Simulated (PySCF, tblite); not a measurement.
# C6H14Si: changes of charge, part 2 of 3

tblite 0.8.0 and PySCF 2.14.0. Atoms count from 0. Earlier steps stand in the parts before.

### Step 9. Optimising the geometry at PBE0-D3(BJ)/ma-def2-SVP

This step treats C6H14Si+ (doublet), labelled `C=C[CH2+].C[Si](C)C` (the label fixes atoms and charge, not where charge and spin sit).

The job: settings as JSON, then the geometry in Å.

```
{"job": {"xc": "PBE0", "basis": "ma-def2-SVP", "d3": "d3bj", "grid": 1, "kind": "geom"}, "charge": 1, "multiplicity": 2}
C      2.481470    -0.179929    -1.752444
C      1.987459     0.394452    -0.649607
C      1.274393    -0.300954     0.457902
Si    -0.610140    -0.029460     0.403941
C     -1.374514    -0.857746     1.912160
C     -0.973187     1.817820     0.434355
C     -1.292077    -0.794659    -1.171545
H      2.426908    -1.262522    -1.908034
H      2.960874     0.411481    -2.536379
H      2.076203     1.484814    -0.553862
H      1.458600    -1.388539     0.425451
H      1.629781     0.060325     1.439148
H     -0.967472    -0.441651     2.847323
H     -2.467052    -0.717571     1.929756
H     -1.176252    -1.941407     1.911137
H     -0.543225     2.293533     1.330322
H     -2.058897     2.004146     0.445167
H     -0.556433     2.322900    -0.450928
H     -2.380787    -0.644710    -1.246312
H     -1.097830    -1.878491    -1.204795
H     -0.822931    -0.341997    -2.058922
```

Log:

```text
step   0  E = -525.59996090  max force = 0.073463
step   1  E = -525.61329279  max force = 0.025359
step   2  E = -525.61892570  max force = 0.009234
step   3  E = -525.61929086  max force = 0.019896
step   4  E = -525.62162998  max force = 0.008696
step   5  E = -525.62201263  max force = 0.006583
step   6  E = -525.62233588  max force = 0.002944
step   7  E = -525.62242886  max force = 0.002311
step   8  E = -525.62248914  max force = 0.000914
step   9  E = -525.62251055  max force = 0.000405
step  10  E = -525.62251849  max force = 0.000458
step  11  E = -525.62252375  max force = 0.000352
optimisation converged
```

Run time: 5.5 min. Hardware: 1 thread of Arm Neoverse V2, shared host; peak memory 1.3 GiB.

Relaxation path:

| step | energy from step 0 (eV) | largest force component (eV/Å) |
| --- | --- | --- |
| 0 | 0.0000 | 3.7776 |
| 1 | -0.3628 | 1.3040 |
| 2 | -0.5161 | 0.4748 |
| 3 | -0.5260 | 1.0231 |
| 4 | -0.5896 | 0.4472 |
| 5 | -0.6001 | 0.3385 |
| 6 | -0.6089 | 0.1514 |
| 7 | -0.6114 | 0.1188 |
| 8 | -0.6130 | 0.0470 |
| 9 | -0.6136 | 0.0208 |
| 10 | -0.6138 | 0.0236 |
| 11 | -0.6140 | 0.0181 |

Close pairs (by a distance rule), those that changed most:

| bond | before (Å) | after (Å) | change (Å) |
| --- | --- | --- | --- |
| C2–Si3 | 1.905 | 2.137 | +0.232 |
| C1–C2 | 1.490 | 1.406 | -0.083 |
| C0–C1 | 1.338 | 1.391 | +0.053 |
| Si3–C5 | 1.883 | 1.856 | -0.027 |
| Si3–C4 | 1.883 | 1.858 | -0.025 |
| Si3–C6 | 1.880 | 1.856 | -0.023 |
| C2–H11 | 1.104 | 1.098 | -0.007 |
| C2–H10 | 1.104 | 1.099 | -0.005 |

The next job starts from the end point, and lists it.

| at the end point | value |
| --- | --- |
| point group (found at 0.08 Å tolerance) | C1 |
| rotational constants (GHz, main isotopes) | 2.724, 1.347, 1.322 |
| ⟨S²⟩ | 0.767 |

### Step 10. Single point (C₆H₁₄Si): wB97X-D3(BJ)/ma-def2-TZVP

Geometry: PBE0-D3(BJ)/ma-def2-SVP, that of another charge or spin state.

The job: settings as JSON, then the geometry in Å.

```
{"job": {"kind": "sp", "xc": "wB97X", "basis": "ma-def2-TZVP", "d3": "d3bj", "grid": 2}, "charge": 0, "multiplicity": 1}
C      2.247412    -0.143986    -1.769252
C      1.937801     0.426914    -0.538808
C      1.396813    -0.288846     0.543789
Si    -0.713427    -0.002519     0.364952
C     -1.252295    -0.899416     1.900251
C     -0.958368     1.836431     0.403034
C     -1.189999    -0.834701    -1.224514
H      2.061464    -1.204639    -1.965280
H      2.705281     0.448675    -2.565407
H      2.114749     1.501577    -0.410328
H      1.428162    -1.386414     0.510864
H      1.486972     0.157580     1.542612
H     -0.866489    -0.434624     2.819358
H     -2.355106    -0.846150     1.936902
H     -0.972476    -1.963073     1.888566
H     -0.496139     2.305084     1.285106
H     -2.042967     2.033246     0.462501
H     -0.585517     2.333089    -0.504833
H     -2.291232    -0.815839    -1.298044
H     -0.883581    -1.891309    -1.255877
H     -0.795179    -0.316262    -2.110510
```

Log:

```text
coarse grid: 16824 points
cycle   1  E = -526.8000019622  dE =  5.405e-01  |g| = 3.752e-01  |ddm| = 3.291e+00
cycle   2  E = -526.8297520122  dE = -2.975e-02  |g| = 2.254e-01  |ddm| = 1.065e+00
cycle   3  E = -526.8414086855  dE = -1.166e-02  |g| = 3.780e-02  |ddm| = 2.637e-01
cycle   4  E = -526.8418975885  dE = -4.889e-04  |g| = 1.684e-02  |ddm| = 1.436e-01
cycle   5  E = -526.8419694280  dE = -7.184e-05  |g| = 3.894e-03  |ddm| = 3.112e-02
cycle   6  E = -526.8419771628  dE = -7.735e-06  |g| = 1.391e-03  |ddm| = 2.057e-02
final grid: 154384 points
cycle   7  E = -526.8212210941  dE = -6.009e-05  |g| = 3.364e-03  |ddm| = 1.371e-01
cycle   8  E = -526.8212229775  dE = -1.883e-06  |g| = 2.209e-03  |ddm| = 1.163e-02
cycle   9  E = -526.8212240878  dE = -1.110e-06  |g| = 3.875e-04  |ddm| = 3.059e-03
cycle  10  E = -526.8212241341  dE = -4.625e-08  |g| = 2.485e-04  |ddm| = 1.313e-03
cycle  11  E = -526.8212241504  dE = -1.630e-08  |g| = 4.013e-05  |ddm| = 4.655e-04
cycle  12  E = -526.8212241517  dE = -1.380e-09  |g| = 1.770e-05  |ddm| = 2.662e-04
converged SCF energy = -526.8212241517
```

Wall time 37 s (1 thread of Arm Neoverse V2, shared host); peak memory 1.6 GiB.

### Step 11. Single point (C₆H₁₄Si+ (doublet), C=C[CH2+].C[Si](C)C): wB97X-D3(BJ)/ma-def2-TZVP

Geometry: PBE0-D3(BJ)/ma-def2-SVP.

Settings changed since step 10:

```diff
@@ -1,2 +1,2 @@
-{"job": {"kind": "sp", "xc": "wB97X", "basis": "ma-def2-TZVP", "d3": "d3bj", "grid": 2}, "charge": 0, "multiplicity": 1}
+{"job": {"kind": "sp", "xc": "wB97X", "basis": "ma-def2-TZVP", "d3": "d3bj", "grid": 2}, "charge": 1, "multiplicity": 2}
 C      2.247412    -0.143986    -1.769252
```

Log:

```text
final grid: 154384 points
cycle   1  E = -526.5333022447  dE = -2.993e-02  |g| = 1.617e-01  |ddm| = 7.165e-01
cycle   2  E = -526.5419085501  dE = -8.606e-03  |g| = 1.033e-01  |ddm| = 2.582e-01
cycle   3  E = -526.5475219397  dE = -5.613e-03  |g| = 1.176e-02  |ddm| = 1.160e-01
cycle   4  E = -526.5477928348  dE = -2.709e-04  |g| = 8.155e-03  |ddm| = 2.430e-02
cycle   5  E = -526.5479567613  dE = -1.639e-04  |g| = 2.714e-03  |ddm| = 2.231e-02
cycle   6  E = -526.5479868884  dE = -3.013e-05  |g| = 1.257e-03  |ddm| = 9.909e-03
cycle   7  E = -526.5479904203  dE = -3.532e-06  |g| = 4.686e-04  |ddm| = 3.983e-03
cycle   8  E = -526.5479909066  dE = -4.864e-07  |g| = 2.208e-04  |ddm| = 1.269e-03
cycle   9  E = -526.5479910917  dE = -1.851e-07  |g| = 1.345e-04  |ddm| = 7.221e-04
cycle  10  E = -526.5479911569  dE = -6.512e-08  |g| = 6.538e-05  |ddm| = 4.404e-04
cycle  11  E = -526.5479911769  dE = -2.009e-08  |g| = 3.925e-05  |ddm| = 2.465e-04
cycle  12  E = -526.5479911825  dE = -5.545e-09  |g| = 1.164e-05  |ddm| = 1.871e-04
converged SCF energy = -526.5479911825
```

Wall time 73 s (1 thread of Arm Neoverse V2, shared host); peak memory 1.7 GiB.

### Step 12. Single point (C₆H₁₄Si): wB97X-D3(BJ)/ma-def2-TZVP in water

Geometry: PBE0-D3(BJ)/ma-def2-SVP.

The job: settings as JSON, then the geometry in Å.

```
{"job": {"kind": "sp", "xc": "wB97X", "basis": "ma-def2-TZVP", "d3": "d3bj", "grid": 2, "solvent": "water"}, "charge": 0, "multiplicity": 1}
C      2.481470    -0.179929    -1.752444
C      1.987459     0.394452    -0.649607
C      1.274393    -0.300954     0.457902
Si    -0.610140    -0.029460     0.403941
C     -1.374514    -0.857746     1.912160
C     -0.973187     1.817820     0.434355
C     -1.292077    -0.794659    -1.171545
H      2.426908    -1.262522    -1.908034
H      2.960874     0.411481    -2.536379
H      2.076203     1.484814    -0.553862
H      1.458600    -1.388539     0.425451
H      1.629781     0.060325     1.439148
H     -0.967472    -0.441651     2.847323
H     -2.467052    -0.717571     1.929756
H     -1.176252    -1.941407     1.911137
H     -0.543225     2.293533     1.330322
H     -2.058897     2.004146     0.445167
H     -0.556433     2.322900    -0.450928
H     -2.380787    -0.644710    -1.246312
H     -1.097830    -1.878491    -1.204795
H     -0.822931    -0.341997    -2.058922
```

Log:

```text
final grid: 154384 points
cycle   1  E = -526.8563535533  dE = -2.914e-04  |g| = 1.015e-02  |ddm| = 2.213e-01
cycle   2  E = -526.8563890966  dE = -3.554e-05  |g| = 5.845e-03  |ddm| = 6.033e-02
cycle   3  E = -526.8563995573  dE = -1.046e-05  |g| = 1.797e-03  |ddm| = 1.357e-02
cycle   4  E = -526.8564016567  dE = -2.099e-06  |g| = 7.053e-04  |ddm| = 1.362e-02
cycle   5  E = -526.8564019018  dE = -2.451e-07  |g| = 2.297e-04  |ddm| = 2.723e-03
cycle   6  E = -526.8564019311  dE = -2.936e-08  |g| = 5.894e-05  |ddm| = 8.212e-04
cycle   7  E = -526.8564019347  dE = -3.544e-09  |g| = 2.194e-05  |ddm| = 3.779e-04
converged SCF energy = -526.8564019347
```

Wall time 33 s (1 thread of Arm Neoverse V2, shared host); peak memory 1.8 GiB.

### Step 13. Single point (C6H14Si+ (doublet), C=C[CH2+].C[Si](C)C): wB97X-D3(BJ)/ma-def2-TZVP in water

Geometry: PBE0-D3(BJ)/ma-def2-SVP.

The job: settings as JSON, then the geometry in Å.

```
{"job": {"kind": "sp", "xc": "wB97X", "basis": "ma-def2-TZVP", "d3": "d3bj", "grid": 2, "solvent": "water"}, "charge": 1, "multiplicity": 2}
C      2.247412    -0.143986    -1.769252
C      1.937801     0.426914    -0.538808
C      1.396813    -0.288846     0.543789
Si    -0.713427    -0.002519     0.364952
C     -1.252295    -0.899416     1.900251
C     -0.958368     1.836431     0.403034
C     -1.189999    -0.834701    -1.224514
H      2.061464    -1.204639    -1.965280
H      2.705281     0.448675    -2.565407
H      2.114749     1.501577    -0.410328
H      1.428162    -1.386414     0.510864
H      1.486972     0.157580     1.542612
H     -0.866489    -0.434624     2.819358
H     -2.355106    -0.846150     1.936902
H     -0.972476    -1.963073     1.888566
H     -0.496139     2.305084     1.285106
H     -2.042967     2.033246     0.462501
H     -0.585517     2.333089    -0.504833
H     -2.291232    -0.815839    -1.298044
H     -0.883581    -1.891309    -1.255877
H     -0.795179    -0.316262    -2.110510
```

Log:

```text
final grid: 154384 points
cycle   1  E = -526.6299970564  dE = -1.055e-03  |g| = 1.228e-02  |ddm| = 2.977e-01
cycle   2  E = -526.6301177111  dE = -1.207e-04  |g| = 6.774e-03  |ddm| = 8.575e-02
cycle   3  E = -526.6301481882  dE = -3.048e-05  |g| = 2.014e-03  |ddm| = 1.466e-02
cycle   4  E = -526.6301571402  dE = -8.952e-06  |g| = 1.229e-03  |ddm| = 1.412e-02
cycle   5  E = -526.6301597890  dE = -2.649e-06  |g| = 5.631e-04  |ddm| = 4.188e-03
cycle   6  E = -526.6301612637  dE = -1.475e-06  |g| = 3.563e-04  |ddm| = 2.023e-03
cycle   7  E = -526.6301618592  dE = -5.955e-07  |g| = 1.111e-04  |ddm| = 1.683e-03
cycle   8  E = -526.6301619241  dE = -6.487e-08  |g| = 6.302e-05  |ddm| = 6.233e-04
cycle   9  E = -526.6301619348  dE = -1.071e-08  |g| = 2.118e-05  |ddm| = 2.394e-04
cycle  10  E = -526.6301619367  dE = -1.967e-09  |g| = 9.738e-06  |ddm| = 1.240e-04
converged SCF energy = -526.6301619367
```

Wall time 66 s (1 thread of Arm Neoverse V2, shared host); peak memory 1.8 GiB.

### Step 14. Single point (C6H14Si− (doublet)): wB97X-D3(BJ)/ma-def2-TZVP

Geometry: PBE0-D3(BJ)/ma-def2-SVP, that of another charge or spin state.

The job: settings as JSON, then the geometry in Å.

```
{"job": {"kind": "sp", "xc": "wB97X", "basis": "ma-def2-TZVP", "d3": "d3bj", "grid": 2}, "charge": -1, "multiplicity": 2}
C      2.481470    -0.179929    -1.752444
C      1.987459     0.394452    -0.649607
C      1.274393    -0.300954     0.457902
Si    -0.610140    -0.029460     0.403941
C     -1.374514    -0.857746     1.912160
C     -0.973187     1.817820     0.434355
C     -1.292077    -0.794659    -1.171545
H      2.426908    -1.262522    -1.908034
H      2.960874     0.411481    -2.536379
H      2.076203     1.484814    -0.553862
H      1.458600    -1.388539     0.425451
H      1.629781     0.060325     1.439148
H     -0.967472    -0.441651     2.847323
H     -2.467052    -0.717571     1.929756
H     -1.176252    -1.941407     1.911137
H     -0.543225     2.293533     1.330322
H     -2.058897     2.004146     0.445167
H     -0.556433     2.322900    -0.450928
H     -2.380787    -0.644710    -1.246312
H     -1.097830    -1.878491    -1.204795
H     -0.822931    -0.341997    -2.058922
```

Log:

```text
final grid: 154384 points
cycle   1  E = -526.8219115723  dE = -1.583e-03  |g| = 1.939e-02  |ddm| = 2.801e+02
cycle   2  E = -526.8222557356  dE = -3.442e-04  |g| = 1.523e-02  |ddm| = 4.732e+01
cycle   3  E = -526.8224717180  dE = -2.160e-04  |g| = 4.079e-03  |ddm| = 2.910e+01
cycle   4  E = -526.8226075520  dE = -1.358e-04  |g| = 3.064e-03  |ddm| = 6.039e+01
cycle   5  E = -526.8228090653  dE = -2.015e-04  |g| = 2.449e-03  |ddm| = 1.330e+02
cycle   6  E = -526.8230000138  dE = -1.909e-04  |g| = 1.703e-03  |ddm| = 2.000e+02
cycle   7  E = -526.8231263659  dE = -1.264e-04  |g| = 1.170e-03  |ddm| = 2.216e+02
cycle   8  E = -526.8231698448  dE = -4.348e-05  |g| = 1.052e-03  |ddm| = 8.086e+01
cycle   9  E = -526.8231947637  dE = -2.492e-05  |g| = 1.009e-03  |ddm| = 2.251e+01
cycle  10  E = -526.8232176565  dE = -2.289e-05  |g| = 1.009e-03  |ddm| = 1.254e+01
cycle  11  E = -526.8232293911  dE = -1.173e-05  |g| = 1.020e-03  |ddm| = 1.074e+01
cycle  12  E = -526.8232109886  dE =  1.840e-05  |g| = 1.009e-03  |ddm| = 1.259e+01
cycle  13  E = -526.8231946952  dE =  1.629e-05  |g| = 9.355e-04  |ddm| = 1.680e+01
cycle  14  E = -526.8231914408  dE =  3.254e-06  |g| = 8.034e-04  |ddm| = 3.143e+01
cycle  15  E = -526.8232114867  dE = -2.005e-05  |g| = 6.126e-04  |ddm| = 3.027e+01
cycle  16  E = -526.8232257286  dE = -1.424e-05  |g| = 3.864e-04  |ddm| = 5.499e+01
cycle  17  E = -526.8232315078  dE = -5.779e-06  |g| = 2.036e-04  |ddm| = 2.612e+01
cycle  18  E = -526.8232319603  dE = -4.524e-07  |g| = 1.115e-04  |ddm| = 8.837e+00
cycle  19  E = -526.8232322492  dE = -2.889e-07  |g| = 6.462e-05  |ddm| = 1.042e+01
cycle  20  E = -526.8232322970  dE = -4.780e-08  |g| = 3.906e-05  |ddm| = 3.257e+00
cycle  21  E = -526.8232323203  dE = -2.327e-08  |g| = 2.404e-05  |ddm| = 2.606e+00
cycle  22  E = -526.8232323325  dE = -1.226e-08  |g| = 1.895e-05  |ddm| = 1.248e+00
cycle  23  E = -526.8232323398  dE = -7.254e-09  |g| = 1.832e-05  |ddm| = 8.499e-01
converged SCF energy = -526.8232323398
```

It took 2.2 min on 1 thread of Arm Neoverse V2, shared host; peak memory 1.9 GiB.

### Step 15. Relaxing the molecule with GFN2-xTB

This step treats C₆H₁₄Si− (doublet), labelled `C=C[CH2-].C[Si](C)C` (the label fixes atoms and charge, not where charge and spin sit).

The job: settings as JSON, then the geometry in Å.

```
{"job": {"kind": "relax", "xc": "GFN2-xTB", "basis": "xTB"}, "charge": -1, "multiplicity": 2}
C      2.497700    -0.186000    -1.757700
C      1.976700     0.403100    -0.672600
C      1.291800    -0.308600     0.461100
Si    -0.612600    -0.014800     0.383300
C     -1.377700    -0.861600     1.923500
C     -0.984200     1.816100     0.425600
C     -1.291700    -0.788800    -1.182600
H      2.438400    -1.253500    -1.903000
H      2.969900     0.404600    -2.537600
H      2.066800     1.482100    -0.548600
H      1.451700    -1.392500     0.418600
H      1.621300     0.053600     1.439000
H     -0.978600    -0.439300     2.863900
H     -2.459600    -0.719500     1.920900
H     -1.183700    -1.924500     1.911600
H     -0.549600     2.295400     1.351300
H     -2.057700     2.010300     0.448200
H     -0.560000     2.311500    -0.454400
H     -2.382900    -0.638800    -1.237900
H     -1.088500    -1.875600    -1.195900
H     -0.830500    -0.329500    -2.053800
```

Log:

```text
step      E/eV     max force
  0    -591.30190    3.588
  1    -591.44068    2.131
  2    -591.50600    0.524
  3    -591.53225    0.452
  4    -591.57474    0.984
  5    -591.62108    0.971
  6    -591.64837    0.466
  7    -591.66557    0.273
  8    -591.67881    0.423
  9    -591.69167    0.447
 10    -591.70178    0.260
 11    -591.70815    0.199
 12    -591.71556    0.350
 13    -591.72783    0.554
 14    -591.74414    0.548
 15    -591.76101    0.386
 16    -591.77619    0.330
 17    -591.79189    0.459
 18    -591.80843    0.551
 19    -591.82889    0.390
 20    -591.85001    0.357
 21    -591.86894    0.399
 22    -591.88936    0.517
 23    -591.91426    0.419
 24    -591.94480    0.486
 25    -591.97847    0.494
 26    -592.01060    0.529
 27    -592.03504    0.488
 28    -592.05124    0.284
 29    -592.06458    0.280
 30    -592.07354    0.490
 31    -592.08145    0.317
 32    -592.08736    0.189
 33    -592.09353    0.196
 34    -592.09942    0.279
 35    -592.10421    0.208
 36    -592.10671    0.098
 37    -592.10844    0.130
 38    -592.11097    0.222
 39    -592.11504    0.289
 40    -592.12006    0.233
 41    -592.12460    0.183
 42    -592.12837    0.134
 43    -592.13186    0.189
 44    -592.13543    0.189
 45    -592.13915    0.164
 46    -592.14249    0.143
 47    -592.14570    0.165
 48    -592.14978    0.173
 49    -592.15520    0.184
 50    -592.16149    0.263
 51    -592.16713    0.230
 52    -592.17193    0.227
 53    -592.17579    0.153
 54    -592.17889    0.153
 55    -592.18245    0.183
 56    -592.18619    0.201
 57    -592.18952    0.159
 58    -592.19187    0.098
 59    -592.19401    0.115
 60    -592.19642    0.120
 61    -592.19825    0.122
 62    -592.19969    0.104
 63    -592.20108    0.082
 64    -592.20260    0.091
 65    -592.20455    0.115
 66    -592.20654    0.093
 67    -592.20817    0.089
 68    -592.20949    0.097
 69    -592.21093    0.099
 70    -592.21268    0.117
 71    -592.21448    0.111
 72    -592.21585    0.068
 73    -592.21682    0.078
 74    -592.21768    0.074
 75    -592.21857    0.095
 76    -592.21936    0.075
 77    -592.21991    0.074
 78    -592.22030    0.064
 79    -592.22071    0.058
 80    -592.22121    0.063
 81    -592.22169    0.057
 82    -592.22203    0.046
 83    -592.22228    0.039
 84    -592.22249    0.051
 85    -592.22269    0.041
 86    -592.22285    0.035
 87    -592.22297    0.024
 88    -592.22310    0.030
 89    -592.22327    0.038
 90    -592.22345    0.032
 91    -592.22360    0.024
 92    -592.22371    0.022
 93    -592.22380    0.025
 94    -592.22392    0.038
 95    -592.22410    0.042
 96    -592.22430    0.031
 97    -592.22445    0.022
 98    -592.22455    0.022
 99    -592.22463    0.019
100    -592.22471    0.019
101    -592.22478    0.015
102    -592.22483    0.017
103    -592.22487    0.016
104    -592.22491    0.018
105    -592.22495    0.018
106    -592.22499    0.015
107    -592.22503    0.012
108    -592.22506    0.011
109    -592.22509    0.012
110    -592.22512    0.012
111    -592.22515    0.015
112    -592.22520    0.019
113    -592.22525    0.018
114    -592.22529    0.015
115    -592.22533    0.017
116    -592.22537    0.016
117    -592.22540    0.013
118    -592.22542    0.007
119    -592.20218    0.718
120    -592.21861    0.350
121    -592.22414    0.225
122    -592.22493    0.143
123    -592.22539    0.053
124    -592.22544    0.041
125    -592.22550    0.013
126    -592.22551    0.007
```

Hardware: 1 thread of Arm Neoverse V2, shared host.

Step by step: (not every step is listed) (the energy doesn't fall at every step)

| step | energy from step 0 (eV) | largest force (eV/Å) |
| --- | --- | --- |
| 0 | 0.0000 | 3.5876 |
| 1 | -0.1388 | 2.1310 |
| 2 | -0.2041 | 0.5238 |
| 3 | -0.2303 | 0.4523 |
| 4 | -0.2728 | 0.9842 |
| 5 | -0.3192 | 0.9706 |
| 6 | -0.3465 | 0.4664 |
| 7 | -0.3637 | 0.2731 |
| 8 | -0.3769 | 0.4234 |
| 19 | -0.5270 | 0.3900 |
| 30 | -0.7716 | 0.4904 |
| 41 | -0.8227 | 0.1835 |
| 52 | -0.8700 | 0.2265 |
| 63 | -0.8992 | 0.0815 |
| 74 | -0.9158 | 0.0744 |
| 85 | -0.9208 | 0.0405 |
| 96 | -0.9224 | 0.0309 |
| 107 | -0.9231 | 0.0121 |
| 118 | -0.9235 | 0.0071 |
| 121 | -0.9222 | 0.2245 |
| 122 | -0.9230 | 0.1426 |
| 123 | -0.9235 | 0.0528 |
| 124 | -0.9235 | 0.0411 |
| 125 | -0.9236 | 0.0130 |
| 126 | -0.9236 | 0.0070 |

Distances of close pairs at the start and the end, largest changes first:

| bond | before (Å) | after (Å) | change (Å) |
| --- | --- | --- | --- |
| C2–Si3 | 1.928 | 2.145 | +0.216 |
| Si3–C4 | 1.917 | 1.993 | +0.076 |
| Si3–C5 | 1.869 | 1.936 | +0.067 |
| C1–C2 | 1.504 | 1.447 | -0.057 |
| Si3–C6 | 1.874 | 1.925 | +0.051 |
| C5–H15 | 1.129 | 1.089 | -0.040 |
| C6–H19 | 1.106 | 1.089 | -0.017 |
| C4–H12 | 1.105 | 1.089 | -0.016 |

The next job starts from the end point, and lists it.

(Part 2 of 3 ends here.)
